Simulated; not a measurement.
# NiRh: the cost of one run

Computed with an electronic-structure code (DFT PBE, scalar-relativistic, plane waves, PAW, unless a step's input says otherwise).

**1. The structure to begin with**

Symmetry: Fm-3m, No. 225, cubic system. The conventional cell has a = 4.517 Å, b = 4.517 Å, c = 4.517 Å, α = 90.00°, β = 90.00°, γ = 90.00°. Ni (site symmetry m-3m) has 6 Rh at 2.26 Å as nearest neighbours. Around Rh (site symmetry m-3m) lie 6 Ni at 2.26 Å.

Coordinates:

```
Ni Rh
1.0
     0.00000    2.25851    2.25851
     2.25851    0.00000    2.25851
     2.25851    2.25851    0.00000
Ni Rh
1 1
Direct
  0.00000 0.00000 0.00000
  0.50000 0.50000 0.50000
```

Recipe of the guess: species swapped into a database cell of ScAs (Fm-3m, No. 225), with Ni on the Sc sites and Rh on the As sites. Lengths come from tabulated atomic sizes and are only a guess.

**2. A first look at the guess**

Input file input.yaml:

```yaml
crystal:
  lattice:
    - [0.0, 2.25850994, 2.25850994]
    - [2.25850994, 0.0, 2.25850994]
    - [2.25850994, 2.25850994, 0.0]
  atoms:
    - { symbol: Ni, position: [0.0, 0.0, 0.0], spin: 2.0 }
    - { symbol: Rh, position: [0.5, 0.5, 0.5] }
basis:
  ecutwfc: 420
kpoints:
  mp_grid: { grid: [6, 6, 6] }
hamiltonian:
  xc: pbe
scf:
  occupations: { method: gaussian, width: 0.1 }
  lower_state_search: "off"
output:
  forces: true
  stress: true
  eigenvalues: true
  populations: true
magnetization:
  spin_polarized: true
```

Command:

```console
> dft run input.yaml --threads 1 --pin off --max-ram 2560MiB --backend cpu --events-out ev --progress --plain --runs-dir out
```

Q: Estimate wall time and peak memory on 1 thread of Intel Xeon Platinum 8259CL at 2.50GHz (Skylake/Cascade Lake), shared host.

About 2.8 s, with a peak of 0.35 GiB.
